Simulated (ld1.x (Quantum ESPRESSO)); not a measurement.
# La: generating and testing an ultrasoft potential

Task: generate the file, and judge it by its errors in other configurations, its logarithmic derivatives, its ghosts and its cutoff.

Method: ld1.x (Quantum ESPRESSO) 7.5, LDA (PZ), scalar-relativistic.

## (1) Settings

The settings as typed:

| Quantity | Value |
| --- | --- |
| element | lanthanum (La, Z = 57) |
| type | ultrasoft |
| frozen core | [Kr] 4d10 |
| valence charge | 11 |
| reference configuration | 4f0 5s2 5p6 5d1.5 6s1.5 6p0 |
| partial waves | 5s (bound): rcut 2.00, rcutus 2.40 bohr; 6s (bound): rcut 2.00, rcutus 2.40 bohr; 5p (bound): rcut 2.85, rcutus 3.80 bohr; 6p (bound, empty): rcut 2.85, rcutus 3.80 bohr; 5d (bound): rcut 2.15, rcutus 2.95 bohr; 5d channel at 0.55 Ry: rcut 2.15, rcutus 2.95 bohr; 4f (bound, empty): rcut 0.85, rcutus 1.05 bohr; 4f channel at 1 Ry: rcut 0.85, rcutus 1.05 bohr |
| local potential | all-electron potential smoothed inside 1.55 bohr (lloc = -2) |
| core correction | a·sin(br)/r model core inside 1.00 bohr |
| augmentation charge | PSQ, radius 0.85 bohr |

The nodes and maxima of the atom's own shells, from an earlier all-electron run, set the scale for the radii.

All-electron outer shells of the reference configuration (LDA (PZ), scalar-relativistic, ld1.x):

```
shell  level (eV)  outermost node (bohr)  outermost maximum (bohr)
   4p     -198.74                   0.34                      0.63
   4d     -102.96                   0.32                      0.68
   5s      -38.25                   0.77                      1.41
   5p      -21.72                   0.83                      1.58
   4f       -3.75                      –                      0.75
   6s       -3.55                   1.87                      3.84
   5d       -2.72                   0.95                      2.27
   6p       -1.27                   2.22                      5.11
```

## (2) The generation run

File La.in:

```
 &input
   title='La', zed=57., rel=1, dft='PZ', iswitch=3,
   config='[Xe] 4f0 5d1.5 6s1.5 6p0',
   nld=4, rlderiv=4.10, eminld=-5.0, emaxld=5.0, deld=0.02
 /
 &inputp
   pseudotype=3, tm=.true., lloc=-2, rcloc=1.55,
   nlcc=.true., rcore=1.00,
   which_augfun='PSQ', rmatch_augfun=0.85,
   file_pseudopw='La.UPF', file_wfcaegen='ae.wfc', file_wfcncgen='nc.wfc', file_beta='beta', file_chi='chi', file_wfcusgen='us.wfc'
 /
8
5S  1  0   2.00   0.00  2.00  2.40  0.0
6S  2  0   1.50   0.00  2.00  2.40  0.0
5P  2  1   6.00   0.00  2.85  3.80  0.0
6P  3  1   0.00   0.00  2.85  3.80  0.0
5D  3  2   1.50   0.00  2.15  2.95  0.0
5D  3  2   0.00   0.55  2.15  2.95  0.0
4F  4  3   0.00   0.00  0.85  1.05  0.0
4F  4  3   0.00   1.00  0.85  1.05  0.0
 &test
   configts(1)='4f0 5s2 5p6 5d1.5 6s1.5 6p0'
 /
```

Run with:

```console
ld1.x < La.in > La.out
```

The output, La.out (without the banner and most projector matrices):

```text
     Program LD1 v.7.5
     --------------------------- All-electron run ----------------------------

     La
     scalar relativistic calculation

     atomic number is 57.00
     dft =PZ   lsd =0 sic =0 latt =0  beta=0.20 tr2=1.0E-14
     Exchange-correlation= PZ
                           (   1   1   0   0   0   0   0)
     mesh =1253 r(mesh) = 100.17801 a.u. xmin = -7.00 dx = 0.01250
     1 Ry =  13.60569312 eV, c = 137.03599908

     n l     nl                  e(Ry)          e(Ha)          e(eV)
     1 0     1S 1( 2.00)     -2845.2326     -1422.6163    -38711.3620
     2 0     2S 1( 2.00)      -452.9587      -226.4793     -6162.8167
     2 1     2P 1( 6.00)      -406.1674      -203.0837     -5526.1896
     3 0     3S 1( 2.00)       -96.7992       -48.3996     -1317.0209
     3 1     3P 1( 6.00)       -81.8562       -40.9281     -1113.7106
     4 0     4S 1( 2.00)       -19.4710        -9.7355      -264.9169
     4 1     4P 1( 6.00)       -14.6072        -7.3036      -198.7410
     3 2     3D 1(10.00)       -60.3290       -30.1645      -820.8173
     5 0     5S 1( 2.00)        -2.8112        -1.4056       -38.2486
     5 1     5P 1( 6.00)        -1.5961        -0.7980       -21.7155
     4 2     4D 1(10.00)        -7.5677        -3.7838      -102.9635
     4 3     4F 1( 0.00)        -0.2759        -0.1380        -3.7540
     5 2     5D 1( 1.50)        -0.1996        -0.0998        -2.7161
     6 0     6S 1( 1.50)        -0.2610        -0.1305        -3.5513
     6 1     6P 1( 0.00)        -0.0932        -0.0466        -1.2683

     final scf error:  9.7E-15 reached in  27 iterations

     Etot =  -16973.720729 Ry,   -8486.860365 Ha, -230939.235399 eV

     Ekin =   17950.539163 Ry,    8975.269581 Ha,  244229.527242 eV
     Encl =  -41093.535129 Ry,  -20546.767565 Ha, -559106.028305 eV
     Eh   =    6562.636655 Ry,    3281.318327 Ha,   89289.220405 eV
     Exc  =    -393.361418 Ry,    -196.680709 Ha,   -5351.954741 eV

     normalization and overlap integrals

     s(1S/1S) =  1.000000  <r> =   0.0251  <r2> =    0.0009  r(max) =   0.0161
     s(2S/2S) =  1.000000  <r> =   0.1075  <r2> =    0.0136  r(max) =   0.0914
     s(2P/2P) =  1.000000  <r> =   0.0943  <r2> =    0.0108  r(max) =   0.0729
     s(3S/3S) =  1.000000  <r> =   0.2856  <r2> =    0.0932  r(max) =   0.2610
     s(3P/3P) =  1.000000  <r> =   0.2835  <r2> =    0.0932  r(max) =   0.2546
     s(4S/4S) =  1.000000  <r> =   0.6546  <r2> =    0.4835  r(max) =   0.6108
     s(4P/4P) =  1.000000  <r> =   0.6936  <r2> =    0.5470  r(max) =   0.6341
     s(3D/3D) =  1.000000  <r> =   0.2601  <r2> =    0.0798  r(max) =   0.2111
     s(5S/5S) =  1.000000  <r> =   1.5563  <r2> =    2.7232  r(max) =   1.4112
     s(5P/5P) =  1.000000  <r> =   1.8108  <r2> =    3.7221  r(max) =   1.5792
     s(4D/4D) =  1.000000  <r> =   0.7681  <r2> =    0.6845  r(max) =   0.6750
     s(4F/4F) =  1.000000  <r> =   1.1879  <r2> =    1.9141  r(max) =   0.7460
     s(5D/5D) =  1.000000  <r> =   3.1033  <r2> =   11.6908  r(max) =   2.2692
     s(6S/6S) =  1.000000  <r> =   4.4641  <r2> =   22.5869  r(max) =   3.8361
     s(6P/6P) =  1.000000  <r> =   6.0907  <r2> =   42.4642  r(max) =   5.1138

     ------------------------ End of All-electron run ------------------------

     --------------------- Generating US pseudopotential ---------------------

      Generating local potential from pseudized AE potential:
      Matching radius rcloc =   1.5500
      Enforcing V''(0)=0 (lloc=-2)

      Local pseudo, rcloc= 1.540 Estimated cut-off energy=    13.19 Ry

      Computing core charge for nlcc:

       r > 1.01 : true rho core
       r < 1.01 : rho core = a sin(br)/r    a=  25.84  b=   2.63

      Integrated core pseudo-charge :  13.10
      Wfc-us  5S rcutus= 2.416  Estimated cut-off energy=     9.40 Ry
      Wfc-us  6S rcutus= 2.416  Estimated cut-off energy=    18.77 Ry
      Wfc-us  5P rcutus= 3.788  Estimated cut-off energy=     6.26 Ry
      Wfc-us  6P rcutus= 3.788  Estimated cut-off energy=    11.73 Ry
      Wfc-us  5D rcutus= 2.950  Estimated cut-off energy=    13.07 Ry
      Wfc-us  5D rcutus= 2.950  Estimated cut-off energy=    16.98 Ry
      Wfc-us  4F rcutus= 1.059  Estimated cut-off energy=   138.22 Ry
      Wfc-us  4F rcutus= 1.059  Estimated cut-off energy=   143.59 Ry

     Q pseudized with Bessel functions
     Expected ecutrho=     808.4798 due to l1=  3   l2=  3

     ------------------- End of pseudopotential generation -------------------

     [... the all-electron block is printed once more ...]


     Computing logarithmic derivative in   4.10916
     Computing logarithmic derivative in   4.10916
     Computing the partial wave expansion
     R is outside the sphere for l=    0 j= 0.00
     R is outside the sphere for l=    0 j= 0.00
     R is outside the sphere for l=    1 j= 0.00
     R is outside the sphere for l=    1 j= 0.00
     R is outside the sphere for l=    2 j= 0.00
     R is outside the sphere for l=    2 j= 0.00
     R is outside the sphere for l=    3 j= 0.00
     R is outside the sphere for l=    3 j= 0.00

     ---------------------- Testing the pseudopotential ----------------------

     La
     scalar relativistic calculation

     atomic number is 57.00   valence charge is 11.00
     dft =PZ   lsd =0 sic =0 latt =0  beta=0.20 tr2=1.0E-14
     mesh =1253 r(mesh) = 100.17801 xmin = -7.00 dx = 0.01250

     n l     nl             e AE (Ry)        e PS (Ry)    De AE-PS (Ry)
     4 3     4F   1( 0.00)       -0.27592       -0.27586       -0.00006
     1 0     5S   1( 2.00)       -2.81122       -2.81118       -0.00004
     2 1     5P   1( 6.00)       -1.59606       -1.59604       -0.00003
     3 2     5D   1( 1.50)       -0.19963       -0.19962       -0.00001
     2 0     6S   1( 1.50)       -0.26101       -0.26101       -0.00001
     3 1     6P   1( 0.00)       -0.09322       -0.09327        0.00005

     eps = 4.8E-15  iter =  7

     Etot =  -16973.720729 Ry,   -8486.860365 Ha, -230939.235399 eV
     Etotps =   -90.386030 Ry,     -45.193015 Ha,   -1229.764588 eV

     Ekin =      10.008714 Ry,       5.004357 Ha,     136.175493 eV
     Encl =    -129.364436 Ry,     -64.682218 Ha,   -1760.092823 eV
     Ehrt =      49.961435 Ry,      24.980718 Ha,     679.759956 eV
     Ecxc =     -37.276200 Ry,     -18.638100 Ha,    -507.168535 eV
     (Ecc =     -26.431281 Ry,     -13.215641 Ha,    -359.615900 eV)
     Epseu=      16.284457 Ry,       8.142228 Ha,     221.561321 eV

     ---------------------- End of pseudopotential test ----------------------
```

Run time: 1.5 s. Hardware: 1 thread, shared host. (Generation and the later configuration tests together.)

Partial waves on a coarse radial grid (AE all-electron, PS pseudo):

```tsv
r (bohr)	6p AE	6p PS	6s AE	6s PS
0.190	0.0751	0.0318	-0.1046	-0.1759
0.380	-0.0502	0.1217	0.0809	-0.3268
0.570	-0.1120	0.2544	0.1481	-0.4328
0.760	-0.0306	0.4074	-0.0073	-0.4825
0.950	0.0798	0.5550	-0.1704	-0.4751
1.140	0.1583	0.6731	-0.2512	-0.4183
1.330	0.1914	0.7425	-0.2473	-0.3259
1.520	0.1856	0.7527	-0.1840	-0.2135
1.710	0.1520	0.7025	-0.0881	-0.0949
1.900	0.1015	0.6001	0.0198	0.0205
2.090	0.0421	0.4605	0.1263	0.1273
2.280	-0.0201	0.3023	0.2234	0.2236
2.470	-0.0815	0.1439	0.3075	0.3075
2.660	-0.1395	0.0007	0.3772	0.3772
2.850	-0.1929	-0.1178	0.4326	0.4326
3.040	-0.2410	-0.2082	0.4748	0.4748
3.230	-0.2835	-0.2731	0.5053	0.5053
3.420	-0.3205	-0.3187	0.5254	0.5254
3.610	-0.3522	-0.3522	0.5367	0.5367
3.800	-0.3788	-0.3788	0.5405	0.5405
3.990	-0.4006	-0.4006	0.5381	0.5381
4.180	-0.4181	-0.4181	0.5306	0.5306
4.370	-0.4315	-0.4315	0.5190	0.5190
4.560	-0.4413	-0.4413	0.5042	0.5042
4.750	-0.4477	-0.4477	0.4868	0.4868
4.940	-0.4511	-0.4511	0.4676	0.4676
```

## (3) Testing the new file in other configurations

File La.test.in:

```
 &input
   title='La', zed=57., rel=1, dft='PZ', iswitch=2,
   config='[Xe] 4f0 5d1.5 6s1.5 6p0'
 /
 &test
   file_pseudo='La.UPF', nconf=10,
   configts(1)='4f0 5s2 5p6 5d1.5 6s1.5 6p0',
   configts(2)='4f0 5s2 5p6 5d1 6s2 6p0',
   configts(3)='4f0 5s2 5p6 5d1 6s1 6p0',
   configts(4)='4f0 5s2 5p6 5d1 6s0 6p0',
   configts(5)='4f0 5s2 5p6 5d2 6s1 6p0',
   configts(6)='4f1 5s2 5p6 5d0 6s2 6p0',
   configts(7)='4f0 5s2 5p6 5d1 6s0 6p2',
   configts(8)='4f0 5s2 5p6 5d1 6s1 6p1',
   configts(9)='4f0 5s2 5p6 5d1.5 6s1.5 6p0', lsdts(9)=1,
   configts(10)='4f0 5s2 5p6 5d1 6s2 6p0', lsdts(10)=1
 /
```

Run with:

```console
ld1.x < La.test.in > La.test.out
```

La.test.out, the pseudopotential blocks:

```text
     ---------------------- Testing the pseudopotential ----------------------

     La
     scalar relativistic calculation

     atomic number is 57.00   valence charge is 11.00
     dft =PZ   lsd =0 sic =0 latt =0  beta=0.20 tr2=1.0E-14
     mesh =1253 r(mesh) = 100.17801 xmin = -7.00 dx = 0.01250

     n l     nl             e AE (Ry)        e PS (Ry)    De AE-PS (Ry)
     4 3     4F   1( 0.00)       -0.27592       -0.27586       -0.00006
     1 0     5S   1( 2.00)       -2.81122       -2.81118       -0.00004
     2 1     5P   1( 6.00)       -1.59606       -1.59604       -0.00003
     3 2     5D   1( 1.50)       -0.19963       -0.19962       -0.00001
     2 0     6S   1( 1.50)       -0.26101       -0.26101       -0.00001
     3 1     6P   1( 0.00)       -0.09322       -0.09327        0.00005

     eps = 4.8E-15  iter =  7

     Etot =  -16973.720729 Ry,   -8486.860365 Ha, -230939.235399 eV
     Etotps =   -90.386030 Ry,     -45.193015 Ha,   -1229.764588 eV

     Ekin =      10.008714 Ry,       5.004357 Ha,     136.175493 eV
     Encl =    -129.364436 Ry,     -64.682218 Ha,   -1760.092823 eV
     Ehrt =      49.961435 Ry,      24.980718 Ha,     679.759956 eV
     Ecxc =     -37.276200 Ry,     -18.638100 Ha,    -507.168535 eV
     (Ecc =     -26.431281 Ry,     -13.215641 Ha,    -359.615900 eV)
     Epseu=      16.284457 Ry,       8.142228 Ha,     221.561321 eV

     ---------------------- End of pseudopotential test ----------------------
```

9 tests gave no usable energy difference (4f0 5s2 5p6 5d1 6s2 6p0; 4f0 5s2 5p6 5d1 6s1 6p0; 4f0 5s2 5p6 5d1 6s0 6p0; 4f0 5s2 5p6 5d2 6s1 6p0; others); the test run stopped with "negative rho".

## (4) Logarithmic derivatives

Taken from the files of the generation run. The phase is arctan(r·u′/u) with u = r·R, unwrapped, with energies in Ry. A pole is an energy at which the radial function vanishes at the test radius. The pseudo phase is shifted by a multiple of π to meet the all-electron one at the reference energy. Levels narrower than the energy grid can be missing from the poles. Left out: s, p, where the overlap operator is not positive , so their phases aren't trusted. The last column is the largest difference on the grid between −1 and +1 Ry.

| channel | radius (bohr) | reference (Ry) | poles AE | poles PS | window around the reference with phases within 0.05 rad (Ry) | largest difference near zero (rad) |
| --- | --- | --- | --- | --- | --- | --- |
| d | 4.11 | -0.20 | 0.04, 2.65 | 0.04, 2.63 | below 3.8 | 0.001 |
| f | 4.11 | -0.28 | -0.26, 1.71, 4.65 | -0.26, 1.71, 4.65 | the whole range | 0.000 |

Phases (rad) along the scan:

```tsv
E (Ry)	d AE	d PS	f AE	f PS
-5.00	1.461	1.461	1.465	1.465
-4.48	1.454	1.454	1.459	1.459
-3.96	1.446	1.446	1.453	1.453
-3.44	1.437	1.437	1.445	1.445
-2.92	1.425	1.425	1.435	1.435
-2.40	1.409	1.409	1.423	1.423
-1.88	1.385	1.385	1.406	1.406
-1.36	1.347	1.347	1.382	1.382
-0.84	1.259	1.259	1.343	1.343
-0.32	0.354	0.354	1.130	1.130
0.20	-1.683	-1.683	-2.003	-2.003
0.72	-1.982	-1.982	-3.156	-3.155
1.24	-3.644	-3.648	-4.518	-4.518
1.76	-4.503	-4.506	-4.727	-4.727
2.28	-4.655	-4.658	-4.870	-4.870
2.80	-4.731	-4.736	-5.319	-5.319
3.32	-4.798	-4.810	-7.474	-7.474
3.84	-4.901	-4.952	-7.740	-7.740
4.36	-5.305	-6.232	-7.823	-7.823
4.88	-7.391	-7.631	-7.876	-7.876
```

## (5) Plane-wave convergence, by spherical Bessel functions

This step uses the generator's waves and projectors in a separate script. Basis: spherical Bessel functions vanishing at 20 bohr, q² up to the cutoff; potential fixed at the reference.

No cutoffs are read. The overlap operator is not positive in s, p (lowest eigenvalue -1.073), so the test is not defined there. The ghost test is not conclusive.

## (6) Outcome

```
                                                quantity                        value
                                                 cutoffs               not determined
                                            bound ghosts               not determined
                                     configuration tests  no usable energy difference
largest phase difference near zero energy, channels read                    0.001 rad
         lowest eigenvalue of the overlap (Bessel basis)                   -1.073 (s)
               density cutoff estimated by the generator                       808 Ry
```

In words: The overlap operator is not positive definite in s, p, so a plane-wave run would break down once the basis is large enough. The test run broke off, so later configurations gave nothing; no test gave an energy difference. No cutoffs are read. Ghosts could not be judged. Near zero energy the phases of the channels with partial waves that could be evaluated agree within 0.001 rad. These are tests on the free atom; a crystal test is still owed.
